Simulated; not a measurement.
**Nb2AlC: one candidate of a structure search**

Aim: relax a trial structure of Nb2AlC and see where it ends.

Program: an electronic-structure code. Level of theory: DFT PBE, scalar-relativistic, plane waves, PAW. These are calculated values, not measurements.

## 1. The system as given

Symmetry: Immm, No. 71, orthorhombic system. Conventional cell: a = 4.639 Å, b = 4.836 Å, c = 6.174 Å, α = 90.00°, β = 90.00°, γ = 90.00°. Around Al (site symmetry mmm) lie 2 C at 2.32 Å. Nb (site symmetry mm2) has 1 C at 1.69 Å as nearest neighbours. Around C (site symmetry mmm) lie 2 Nb at 1.69 Å and 2 Al at 2.32 Å.

As a file:

```xyz
4
Lattice="-2.3194 2.4179 3.0869 2.3194 -2.4179 3.0869 2.3194 2.4179 -3.0869" Properties=species:S:1:pos:R:3 pbc="T T T"
Al    0.0000    2.4179    0.0000
Nb    0.0000    0.0000    4.7805
Nb    0.0000    0.0000    1.3933
C     0.0000    0.0000    3.0869
```

A structure generator made this guess: random cell by space group and Wyckoff sites (Immm, No. 71). Its size is a rough estimate.

## 2. The guess as it stands, on a coarse mesh

File input.yaml:

```yaml
crystal:
  lattice:
    - [-2.31936382, 2.41794924, 3.08687324]
    - [2.31936382, -2.41794924, 3.08687324]
    - [2.31936382, 2.41794924, -3.08687324]
  atoms:
    - { symbol: Al, position: [0.5, 0.0, 0.5] }
    - { symbol: Nb, position: [0.77432499, 0.77432499, 0.0] }
    - { symbol: Nb, position: [0.22567501, 0.22567501, 0.0] }
    - { symbol: C, position: [0.5, 0.5, 0.0] }
basis:
  ecutwfc: 420
kpoints:
  mp_grid: { grid: [6, 6, 6] }
hamiltonian:
  xc: pbe
scf:
  occupations: { method: gaussian, width: 0.1 }
  lower_state_search: "off"
output:
  forces: true
  stress: true
  eigenvalues: true
```

Run with:

```sh
> dft run input.yaml --threads 1 --pin off --max-ram 2560MiB --backend cpu --events-out ev --progress --plain --runs-dir out
```

Output, shortened:

```text
Warning: RAYON_NUM_THREADS=1 ignored (pool sized by the plan → 1); use --threads N
[...]
Pseudopotentials: kind: paw
Pseudopotential: Al, paw, valence charge 3, recommended cutoff 420 eV (normal), Al.paw
Pseudopotential: Nb, paw, valence charge 13, recommended cutoff 420 eV (normal), Nb.paw
Pseudopotential: C, paw, valence charge 4, recommended cutoff 420 eV (normal), C.paw
Functional definition: PBE
[...]
Crystal: 4 atoms, lattice volume = 69.246 Å³
Basis set: ecut = 420 eV, 1369 PW (Γ), exchange–correlation on 64×64×64 points (8 copies of the dense FFT grid, shifted against one another)
Bands: 21, of which v1, the nominal top of the filled ones, is band 17 counted from 1 (16 counted from 0)
Symmetry: 8 space group operations
[...]
SCF converged after 7 iterations
Free energy (F): -9887.348496 eV
[...]
E sigma→0 (E₀):  -9887.335884 eV
Entropy (-TS):   -0.025224 eV (-6.306 meV/atom)
Fermi energy:    11.645060 eV
[...]
--- Forces (eV/Å), atoms counted from 1 ---
  atom   1  Al     0.00000000     0.00000000     0.00000000
  atom   2  Nb     0.00000000     0.00000000     8.93077599
  atom   3  Nb     0.00000000     0.00000000    -8.93077599
  atom   4  C      0.00000000     0.00000000     0.00000000
[...]
--- Stress (GPa, compression-positive) ---
       -8.086657       0.000000       0.000000
        0.000000      -0.322414       0.000000
        0.000000       0.000000      78.466847
  P = ⅓ Tr σ = 23.3526 GPa (233.526 kbar)
--- Band table (eV; the first three rows and the last of 46) ---
[... band rows left out ...]
[...]
```

Run time: 2.1 s. Hardware: 1 thread of Intel Xeon 6975P-C (Granite Rapids), shared host; peak memory 0.41 GiB.

The probe gives pressure 23.4 GPa, largest force 8.93 eV/Å, gap on this mesh none (metal). A cheap, loose relaxation comes first.

## 3. A loose first relaxation

Edit input.yaml of step 2 so:

```diff
@@ -23 +23,6 @@
   eigenvalues: true
+relax:
+  adjacent_minimum: "off"
+  f_tol: 0.04
+  max_steps: 70
+  cell: { stress_tol: 0.4 }
```

Run with:

```sh
> dft run input.yaml --threads 1 --pin off --max-ram 2560MiB --backend cpu --events-out ev --progress --plain --runs-dir out
```

Output:

```text
Warning: RAYON_NUM_THREADS=1 ignored (pool sized by the plan → 1); use --threads N
Engine: dft, x86_64-unknown-linux-gnu
[... 5 set-up lines as earlier in the session ...]
  parameter kappa = 0.804
  parameter beta = 0.06672455060314922
  exchange = pbe_x(kappa = kappa, mu = beta*pi^2/3)
  correlation = pbe_c(beta = beta)
Crystal: 4 atoms, lattice volume = 69.246 Å³
Basis set: ecut = 420 eV, 1369 PW (Γ), exchange–correlation on 64×64×64 points (8 copies of the dense FFT grid, shifted against one another)
Bands: 21, of which v1, the nominal top of the filled ones, is band 17 counted from 1 (16 counted from 0)
[... 1 set-up line as earlier in the session ...]
Space group: Immm (ITA 71), of the structure as read, at distance tolerance 4.1e-5 Å
k-points: 46 of 216
Non-local potential: Al, projectors of the file, l = 0: 2, l = 1: 2, l = 2: 1
Non-local potential: Nb, projectors of the file, l = 0: 3, l = 1: 2, l = 2: 2, l = 3: 1
Non-local potential: C, projectors of the file, l = 0: 2, l = 1: 2, l = 2: 1
PAW form: soft (Blöchl's): semilocal exchange-correlation on the pseudo side does not see the compensation charge
PAW one-centre angular grid: Al, 110 points (default); XC on 64 Gauss nodes
PAW one-centre angular grid: Nb, 590 points (default); XC on 64 Gauss nodes
PAW one-centre angular grid: C, 110 points (default); XC on 64 Gauss nodes
Initial density: superposition of atomic densities (neutral atoms: chi_scale 0, normalization atom), corrected by the library's trained network
Initial wavefunctions: pseudopotential atomic-orbital guess
Functional: x = pbe(κ = 0.804, μ = 0.2195149727645171), c = pbe(β = 0.06672455060314922)
SCF iter   1: F=—  HF=-9887.369950 eV  |F-HF|=—  |Δ(HF+E_count)|=         —  Δρ=1.13e-2  dr2=9.26e-2  ethr=1.77e-3  ⟨swp⟩=5.5  Hψ=4573  notcnv=0
preconditioner: auto → Kerker (q_TF=auto, 2.411 Å⁻¹)  [metal: Δε(μ)=0.021 eV  Ē_g=5.235 eV  σ=0.100 eV  W_gap=0.12  n_scr=14 (ndim 8)  ℏωp=18.4 eV  f_vac=0.000  D(μ)=5.15/eV (n_scr^D=58)]
SCF iter   2: F=—  HF=-9887.354322 eV  |F-HF|=—  |Δ(HF+E_count)|=   1.56e-2  Δρ=5.73e-3  dr2=2.75e-2  ethr=2.81e-4  ⟨swp⟩=1.0  Hψ=1334  notcnv=0  defer=1
SCF iter   3: F=—  HF=-9887.348671 eV  |F-HF|=—  |Δ(HF+E_count)|=   5.65e-3  Δρ=1.36e-3  dr2=2.27e-3  ethr=8.33e-5  ⟨swp⟩=2.0  Hψ=1316  notcnv=0  defer=1
SCF iter   4: F=—  HF=-9887.348450 eV  |F-HF|=—  |Δ(HF+E_count)|=   2.21e-4  Δρ=4.85e-4  dr2=3.36e-4  ethr=6.87e-6  ⟨swp⟩=2.5  Hψ=1294  notcnv=0  defer=1
SCF iter   5: F=—  HF=-9887.348462 eV  |F-HF|=—  |Δ(HF+E_count)|=   1.22e-5  Δρ=1.52e-4  dr2=3.10e-5  ethr=1.02e-6  ⟨swp⟩=2.1  Hψ=1280  notcnv=0  defer=1
SCF iter   6: F=—  HF=-9887.348495 eV  |F-HF|=—  |Δ(HF+E_count)|=   3.26e-5  Δρ=3.93e-5  dr2=1.37e-6  ethr=9.40e-8  ⟨swp⟩=2.0  Hψ=1306  notcnv=0  defer=5
SCF iter   7: F=-9887.348496 eV  HF=-9887.348496 eV  |F-HF|=3.11e-8  |Δ(HF+E_count)|=   9.76e-7  Δρ=7.04e-6  dr2=2.82e-8  ethr=3.03e-10  ⟨swp⟩=4.4  Hψ=4304  notcnv=0
SCF 1 converged in 7 iterations: F = -9887.348496 eV  dr2 = 2.82e-8
relax step   1: F+E_penalty+E_count = -9887.34849560 eV  Δ(F+E_penalty+E_count) = +0.000e0 eV  max|allowed force component| = 8.931e0 eV/Å  Δτ_max = 0.0000 Å  P = +23.353 GPa  Ω = 69.246 Å³  (7 SCF iters, dr2 threshold 1.00e-7 eV, accepted)
Crystal: 4 atoms, lattice volume = 70.621 Å³
Initial density: handed on by an earlier stage of this run
Initial wavefunctions: those handed on with the density
iter 1 solved again at ethr=2.05e-3 eV; its pass at ethr=3.10e-3 eV (dr2=6.75e-1 eV) is discarded
SCF iter   1: F=—  HF=-9889.424841 eV  |F-HF|=—  |Δ(HF+E_count)|=         —  Δρ=2.86e-2  dr2=6.77e-1  ethr=2.05e-3  ⟨swp⟩=1.0  Hψ=6462  notcnv=0
preconditioner: auto → Kerker (q_TF=auto, 2.403 Å⁻¹)  [metal: Δε(μ)=0.009 eV  Ē_g=4.900 eV  σ=0.100 eV  W_gap=0.05  n_scr=14 (ndim 8)  ℏωp=18.2 eV  f_vac=0.000  D(μ)=3.63/eV (n_scr^D=26)]
SCF iter   2: F=—  HF=-9889.293195 eV  |F-HF|=—  |Δ(HF+E_count)|=   1.32e-1  Δρ=1.19e-2  dr2=1.06e-1  ethr=2.05e-3  ⟨swp⟩=2.0  Hψ=1459  notcnv=0
SCF iter   3: F=—  HF=-9889.268083 eV  |F-HF|=—  |Δ(HF+E_count)|=   2.51e-2  Δρ=2.09e-3  dr2=3.03e-3  ethr=3.21e-4  ⟨swp⟩=2.0  Hψ=1687  notcnv=0  defer=4
SCF iter   4: F=—  HF=-9889.267877 eV  |F-HF|=—  |Δ(HF+E_count)|=   2.06e-4  Δρ=4.02e-4  dr2=1.42e-4  ethr=9.20e-6  ⟨swp⟩=2.4  Hψ=1554  notcnv=0  defer=4
SCF iter   5: F=—  HF=-9889.267906 eV  |F-HF|=—  |Δ(HF+E_count)|=   2.89e-5  Δρ=1.11e-4  dr2=1.78e-5  ethr=4.32e-7  ⟨swp⟩=2.2  Hψ=1289  notcnv=0  defer=4
SCF iter   6: F=—  HF=-9889.267908 eV  |F-HF|=—  |Δ(HF+E_count)|=   2.22e-6  Δρ=3.60e-5  dr2=1.65e-6  ethr=5.40e-8  ⟨swp⟩=2.0  Hψ=1323  notcnv=0  defer=4
SCF iter   7: F=-9889.267908 eV  HF=-9889.267908 eV  |F-HF|=2.65e-8  |Δ(HF+E_count)|=   2.23e-7  Δρ=1.05e-5  dr2=9.22e-8  ethr=1.21e-9  ⟨swp⟩=6.1  Hψ=4064  notcnv=0
SCF 2 converged in 7 iterations: F = -9889.267908 eV  dr2 = 9.22e-8
relax step   2: F+E_penalty+E_count = -9889.26790814 eV  Δ(F+E_penalty+E_count) = -1.919e0 eV  max|allowed force component| = 3.452e0 eV/Å  Δτ_max = 0.0550 Å  P = +6.222 GPa  Ω = 70.621 Å³  energy of the carried Pulay correction = -8.713e-4 eV  (7 SCF iters, dr2 threshold 4.00e-7 eV, accepted)
Crystal: 4 atoms, lattice volume = 68.170 Å³
Basis set: ecut = 420 eV, 1329 PW (Γ), exchange–correlation on 64×64×64 points (8 copies of the dense FFT grid, shifted against one another)
iter 1 solved again at ethr=5.16e-4 eV; its pass at ethr=3.10e-3 eV (dr2=1.70e-1 eV) is discarded
SCF iter   1: F=—  HF=-9890.039009 eV  |F-HF|=—  |Δ(HF+E_count)|=         —  Δρ=1.56e-2  dr2=1.71e-1  ethr=5.16e-4  ⟨swp⟩=1.0  Hψ=6483  notcnv=0
preconditioner: auto → Kerker (q_TF=auto, 2.418 Å⁻¹)  [metal: Δε(μ)=0.018 eV  Ē_g=5.043 eV  σ=0.100 eV  W_gap=0.10  n_scr=14 (ndim 8)  ℏωp=18.5 eV  f_vac=0.000  D(μ)=3.49/eV (n_scr^D=26)]
SCF iter   2: F=—  HF=-9890.007271 eV  |F-HF|=—  |Δ(HF+E_count)|=   3.17e-2  Δρ=7.24e-3  dr2=3.25e-2  ethr=5.16e-4  ⟨swp⟩=2.0  Hψ=1351  notcnv=0
SCF iter   3: F=—  HF=-9890.000172 eV  |F-HF|=—  |Δ(HF+E_count)|=   7.10e-3  Δρ=1.21e-3  dr2=7.17e-4  ethr=9.84e-5  ⟨swp⟩=2.0  Hψ=1314  notcnv=0
SCF iter   4: F=—  HF=-9890.000234 eV  |F-HF|=—  |Δ(HF+E_count)|=   6.23e-5  Δρ=1.92e-4  dr2=2.08e-5  ethr=2.17e-6  ⟨swp⟩=2.8  Hψ=1595  notcnv=0
SCF iter   5: F=—  HF=-9890.000243 eV  |F-HF|=—  |Δ(HF+E_count)|=   8.48e-6  Δρ=4.00e-5  dr2=9.90e-7  ethr=6.30e-8  ⟨swp⟩=2.4  Hψ=1419  notcnv=0
SCF iter   6: F=-9890.000243 eV  HF=-9890.000243 eV  |F-HF|=1.63e-8  |Δ(HF+E_count)|=   4.20e-7  Δρ=7.40e-6  dr2=4.74e-8  ethr=1.21e-9  ⟨swp⟩=5.1  Hψ=4021  notcnv=0
SCF 3 converged in 6 iterations: F = -9890.000243 eV  dr2 = 4.74e-8
relax step   3: F+E_penalty+E_count = -9890.00024321 eV  Δ(F+E_penalty+E_count) = -7.323e-1 eV  max|allowed force component| = 1.036e0 eV/Å  Δτ_max = 0.0527 Å  P = +1.803 GPa  Ω = 68.170 Å³  energy of the carried Pulay correction = +6.943e-4 eV  (6 SCF iters, dr2 threshold 4.00e-7 eV, accepted)
[... 11 lines left out ...]
relax step   4: F+E_penalty+E_count = -9890.33454706 eV  Δ(F+E_penalty+E_count) = -3.343e-1 eV  max|allowed force component| = 3.027e-1 eV/Å  Δτ_max = 0.0127 Å  P = +0.590 GPa  Ω = 66.458 Å³  energy of the carried Pulay correction = +1.821e-3 eV  (6 SCF iters, dr2 threshold 4.00e-7 eV, accepted)
[... 11 lines left out ...]
relax step   5: F+E_penalty+E_count = -9890.39509380 eV  Δ(F+E_penalty+E_count) = -6.055e-2 eV  max|allowed force component| = 1.269e-1 eV/Å  Δτ_max = 0.0046 Å  P = +2.603 GPa  Ω = 64.506 Å³  energy of the carried Pulay correction = +3.141e-3 eV  (6 SCF iters, dr2 threshold 4.00e-7 eV, accepted)
[... 12 lines left out ...]
relax step   6: F+E_penalty+E_count = -9890.41666078 eV  Δ(F+E_penalty+E_count) = -2.157e-2 eV  max|allowed force component| = 5.879e-2 eV/Å  Δτ_max = 0.0021 Å  P = -0.383 GPa  Ω = 65.939 Å³  energy of the carried Pulay correction = +2.168e-3 eV  (6 SCF iters, dr2 threshold 4.00e-7 eV, accepted)
[... 11 lines left out ...]
relax step   7: F+E_penalty+E_count = -9890.41715332 eV  Δ(F+E_penalty+E_count) = -4.925e-4 eV  max|allowed force component| = 8.796e-3 eV/Å  Δτ_max = 0.0041 Å  P = +0.052 GPa  Ω = 65.773 Å³  energy of the carried Pulay correction = +2.280e-3 eV  (6 SCF iters, dr2 threshold 4.00e-7 eV, accepted)
[... 11 lines left out ...]
relax step   8: F+E_penalty+E_count = -9890.42812512 eV  Δ(F+E_penalty+E_count) = -1.097e-2 eV  max|allowed force component| = 8.966e-4 eV/Å  Δτ_max = 0.0000 Å  P = +0.228 GPa  Ω = 65.773 Å³  stress off target by 5.84e-1 GPa  SCF on the basis re-selected at this cell (its energy is not comparable with the rows above)  (6 SCF iters)
[... 13 lines left out ...]
relax step   9: F+E_penalty+E_count = -9890.42834996 eV  Δ(F+E_penalty+E_count) = -2.248e-4 eV  max|allowed force component| = 3.262e-3 eV/Å  Δτ_max = 0.0028 Å  P = +0.013 GPa  Ω = 65.890 Å³  energy of the carried Pulay correction = -9.190e-5 eV  (6 SCF iters, dr2 threshold 4.00e-7 eV, accepted)
iter 1 solved again at ethr=2.37e-8 eV; its pass at ethr=3.10e-3 eV (dr2=7.81e-6 eV) is discarded
SCF iter   1: F=—  HF=-9890.428480 eV  |F-HF|=—  |Δ(HF+E_count)|=         —  Δρ=9.49e-6  dr2=7.11e-9  ethr=2.37e-8  ⟨swp⟩=3.1  Hψ=7248  notcnv=0
preconditioner: auto → Kerker (q_TF=auto, 2.431 Å⁻¹)  [metal: Δε(μ)=0.028 eV  Ē_g=5.160 eV  σ=0.100 eV  W_gap=0.15  n_scr=14 (ndim 8)  ℏωp=18.9 eV  f_vac=0.000  D(μ)=2.41/eV (n_scr^D=14)]
SCF iter   2: F=—  HF=-9890.428444 eV  |F-HF|=—  |Δ(HF+E_count)|=   3.57e-5  Δρ=4.97e-6  dr2=1.72e-9  ethr=2.16e-11  ⟨swp⟩=2.3  Hψ=1746  notcnv=0
iter 3 did not close the SCF: its close was put off for the readings that it lacked (scf_convergence_deferred on its scf_iter line)
SCF iter   3: F=-9890.428444 eV  HF=-9890.428444 eV  |F-HF|=3.22e-10  |Δ(HF+E_count)|=   2.46e-8  Δρ=7.26e-7  dr2=1.04e-10  ethr=5.20e-12  ⟨swp⟩=2.1  Hψ=1279  notcnv=0
iter 4 did not close the SCF: its close was put off for the readings that it lacked (scf_convergence_deferred on its scf_iter line)
SCF iter   4: F=-9890.428444 eV  HF=-9890.428444 eV  |F-HF|=3.64e-12  |Δ(HF+E_count)|=  3.38e-10  Δρ=1.43e-7  dr2=2.28e-11  ethr=1.00e-12  ⟨swp⟩=1.0  Hψ=966  notcnv=0
iter 5 did not close the SCF: its close was put off for the readings that it lacked (scf_convergence_deferred on its scf_iter line)
SCF iter   5: F=-9890.428444 eV  HF=-9890.428444 eV  |F-HF|=1.82e-12  |Δ(HF+E_count)|=  1.82e-12  Δρ=3.93e-8  dr2=1.61e-12  ethr=1.00e-12  ⟨swp⟩=1.0  Hψ=966  notcnv=0
iter 6 did not close the SCF: its close was put off for the readings that it lacked (scf_convergence_deferred on its scf_iter line)
SCF iter   6: F=-9890.428444 eV  HF=-9890.428444 eV  |F-HF|=0.00e0  |Δ(HF+E_count)|=  1.82e-12  Δρ=8.49e-9  dr2=4.58e-14  ethr=1.00e-12  ⟨swp⟩=1.0  Hψ=966  notcnv=0
SCF iter   7: F=-9890.428444 eV  HF=-9890.428444 eV  |F-HF|=1.82e-12  |Δ(HF+E_count)|=  1.82e-12  Δρ=3.43e-9  dr2=8.53e-15  ethr=1.00e-12  ⟨swp⟩=1.0  Hψ=2116  notcnv=0
SCF 10 converged in 7 iterations: F = -9890.428444 eV  dr2 = 8.53e-15
relax step  10: F+E_penalty+E_count = -9890.42844382 eV  Δ(F+E_penalty+E_count) = -9.386e-5 eV  max|allowed force component| = 3.211e-3 eV/Å  Δτ_max = 0.0000 Å  P = +0.014 GPa  Ω = 65.890 Å³  stress off target by 6.40e-2 GPa  SCF on the basis re-selected at this cell (its energy is not comparable with the rows above)  (7 SCF iters)
basis re-selected at this cell: Δ(F+E_penalty+E_count) = -9.386e-5 eV, ΔP = +0.002 GPa vs the last step (what re-selecting the basis moved, of the pressure what is left beyond the Pulay correction that the steps carried, after the strain that the cell walked since its last selection, with what the two solves' SCF thresholds leave and, on support functions, any second-order correction that the steps lacked; it is no measure of the basis error at this ecutwfc). This SCF's stress stands 6.40e-2 GPa from its target on what of the cell is left free (relax.cell.stress_tol is 4.00e-1 GPa) and its largest allowed force component is 3.21e-3 eV/Å (relax.f_tol is 4.00e-2 eV/Å): within both
SCF converged after 7 iterations
Free energy (F): -9890.428444 eV
Harris-Foulkes:  -9890.428444 eV  (|F-HF|=1.82e-12)
Internal energy: -9890.416390 eV  (E = F + TS)
E sigma→0 (E₀):  -9890.422417 eV
Entropy (-TS):   -0.012054 eV (-3.014 meV/atom)
Fermi energy:    12.486703 eV
--- Per-component energies (eV) ---
  E_band       = -241.655002
  E_kinetic    = 898.383977
  E_local      = -2003.220762  (includes V_loc(G=0)·N_el)
  E_nonlocal   = 279.727967
  E_hartree    = 660.396088
  E_xc         = -437.193637
  E_vxc        = -512.109090  (∫ρ·V_xc dr)
  E_paw        = -6713.509601  (= ΣΔE_a)
  E_vpaw       = -225.229290  (= ΣTr[D̂ρ^β])
  E_aug_tail   = 0.000019  (compensation charges beyond the density's cutoff)
  E_ewald      = -2575.000441
  E_smearing   = -0.012054  (= −TS)
  E_closure    = 0.000000  (closes the sum)
  Σ components = -9890.428444   (vs F -9890.428444, Δ=0.00e0)
--- Forces (eV/Å), atoms counted from 1 ---
  atom   1  Al    -0.00000000     0.00000000    -0.00000000
  atom   2  Nb    -0.00000000    -0.00000000     0.00321113
  atom   3  Nb     0.00000000     0.00000000    -0.00321113
  atom   4  C     -0.00000000     0.00000000     0.00000000
  max |Σ_I F_I| component: 1.73e-18 eV/Å
--- Stress (GPa, compression-positive) ---
       -0.002422      -0.000000      -0.000000
       -0.000000      -0.018091       0.000000
       -0.000000       0.000000       0.063974
  P = ⅓ Tr σ = 0.0145 GPa (0.145 kbar)
--- Band table (eV; the first three rows and the last of 46) ---
  k-point 0: bands = ["-42.3270", "-42.2160", "-18.7218", "-18.4627", "-18.4572", "-18.3324", "-18.2798", "-18.1348", "0.5629", "7.4096", "7.6855", "8.1952", "8.8049", "10.2414", "11.0443", "12.7454", "13.8358", "13.9030", "14.1508", "14.5342", "15.1682"]
  k-point 1: bands = ["-42.3188", "-42.2233", "-18.7318", "-18.4745", "-18.3943", "-18.3330", "-18.3114", "-18.1682", "0.7800", "6.5780", "7.6965", "8.9389", "9.3358", "10.4793", "11.2165", "12.6675", "12.9935", "13.8337", "13.8860", "14.3046", "14.9891"]
  k-point 2: bands = ["-42.3024", "-42.2379", "-18.7483", "-18.5049", "-18.4901", "-18.3219", "-18.2064", "-18.1842", "1.2516", "5.6736", "8.1593", "9.2002", "10.2600", "10.7994", "11.3680", "11.8766", "12.5013", "13.2514", "13.9850", "14.1285", "14.3953"]
  k-point 45: bands = ["-42.2775", "-42.2649", "-18.7943", "-18.5233", "-18.5089", "-18.2847", "-18.2324", "-18.0816", "1.1971", "7.8991", "8.0697", "8.6721", "9.4209", "10.1097", "10.6464", "11.6526", "12.0606", "12.9515", "13.1836", "13.6364", "14.8542"]
--- Relaxed structure (8 steps of the walk, 8 accepted, 2 SCFs on fresh bases) ---
  F+E_penalty+E_count = -9890.42844382 eV   max|allowed force component| = 3.211e-3 eV/Å   (the final SCF, on the basis selected at the relaxed cell)
  cell:  # Å, volume = 65.8903 Å³
    - [-1.9622590587023658, 2.417684755269216, 3.4722049094779037]
    - [1.9622590587023658, -2.417684755269216, 3.4722049094779037]
    - [1.9622590587023658, 2.417684755269216, -3.4722049094779037]
  atoms:
    - { symbol: Al, position: [0.5000000000000001, 7.375827852975134e-19, 0.5000000000000001] }
    - { symbol: Nb, position: [0.7922911942530974, 0.7922911942530974, 9.730897473337289e-37] }
    - { symbol: Nb, position: [0.2077088057469024, 0.2077088057469024, -3.24363249111243e-37] }
    - { symbol: C, position: [0.5000000000000001, 0.5000000000000001, -3.24363249111243e-37] }
```

Run time: 25 s. Hardware: 1 thread of Intel Xeon 6975P-C (Granite Rapids), shared host; peak memory 0.43 GiB.

The steps of the relaxation:

| step | energy from step 1 (eV/cell) | largest force component (eV/Å) | pressure (GPa) | volume (Å³) |
| --- | --- | --- | --- | --- |
| 1 | 0.0000 | 8.9308 | 23.35 | 69.25 |
| 2 | -1.9194 | 3.4519 | 6.22 | 70.62 |
| 3 | -2.6517 | 1.0361 | 1.80 | 68.17 |
| 4 | -2.9861 | 0.3027 | 0.59 | 66.46 |
| 5 | -3.0466 | 0.1269 | 2.60 | 64.51 |
| 6 | -3.0682 | 0.0588 | -0.38 | 65.94 |
| 7 | -3.0687 | 0.0088 | 0.05 | 65.77 |
| 8 | -3.0796 | 0.0009 | 0.23 | 65.77 |
| 9 | -3.0799 | 0.0033 | 0.01 | 65.89 |
| 10 | -3.0799 | 0.0032 | 0.01 | 65.89 |

Step 1 is the start. Steps 8, 10 each repeat the geometry before them on a plane-wave basis chosen anew, so the energy can jump there without any move.

Lengths and angles in the start's conventional setting:

|  | before | after | change |
| --- | --- | --- | --- |
| a (Å) | 4.639 | 3.925 | -15.4 % |
| b (Å) | 4.836 | 4.835 | 0.0 % |
| c (Å) | 6.174 | 6.944 | +12.5 % |
| volume (Å³/atom) | 17.31 | 16.47 | -4.8 % |
| shortest distance (Å) | 1.694 | 1.962 | +15.9 % |
| space group (0.01 Å) | Immm | Immm | same |

Forces and stress were held to the start's 8 operations: a distortion of lower symmetry was not tested.

## 4. Spin check on a coarse mesh

File input.yaml:

```yaml
crystal:
  lattice:
    - [-1.9622590587, 2.4176847553, 3.4722049095]
    - [1.9622590587, -2.4176847553, 3.4722049095]
    - [1.9622590587, 2.4176847553, -3.4722049095]
  atoms:
    - { symbol: Al, position: [0.5, 0.0, 0.5] }
    - { symbol: Nb, position: [0.7922911943, 0.7922911943, 0.0], spin: 1.0 }
    - { symbol: Nb, position: [0.2077088057, 0.2077088057, 0.0], spin: 1.0 }
    - { symbol: C, position: [0.5, 0.5, 0.0] }
basis:
  ecutwfc: 420
kpoints:
  mp_grid: { grid: [6, 6, 6] }
hamiltonian:
  xc: pbe
scf:
  occupations: { method: gaussian, width: 0.1 }
  lower_state_search: "off"
output:
  forces: true
  stress: true
  eigenvalues: true
  populations: true
magnetization:
  spin_polarized: true
```

Run with:

```sh
> dft run input.yaml --threads 1 --pin off --max-ram 2560MiB --backend cpu --events-out ev --progress --plain --runs-dir out
```

Output, shortened:

```text
[...]
SCF converged after 16 iterations
Magnetization: -0.0000 μB (16.5000 up, 16.5000 down)
Absolute magnetization: 0.0000 μB (∫|ρ↑−ρ↓|, with the PAW one-centre terms)
Spin contamination: 0.0000 ħ² per cell (⟨S²⟩ above its minimum at these occupations)
[...]
        0.000000      -0.018083       0.000000
        0.000000       0.000000       0.063993
  P = ⅓ Tr σ = 0.0145 GPa (0.145 kbar)
--- Band table (eV; the first three rows and the last of 92) ---
[... band rows left out ...]
[...]
--- Löwdin populations: 4 sites ---
  site symbol       q [e]    m [muB]
     0     Al      2.8998    -0.0000
     1     Nb     12.7326    -0.0000
     2     Nb     12.7326    -0.0000
     3      C      4.4925    -0.0000
  spilling = 0.004318 (of n_electrons = 33.000000)
```

Run time: 7.7 s. Hardware: 1 thread of Intel Xeon 6975P-C (Granite Rapids), shared host; peak memory 0.45 GiB.

Site by site:

| atom | Löwdin electrons |
| --- | --- |
| Al1 | 2.90 |
| Nb2 | 12.73 |
| Nb3 | 12.73 |
| C4 | 4.49 |

The same cell is solved with trial moments on Nb. The largest site moment that stays is 0.00 μB and the cell's total 0.00 μB. The workflow keeps spin only above 0.25 μB on a site, so the next run goes without spin.

(Part 1 of 3 ends here.)
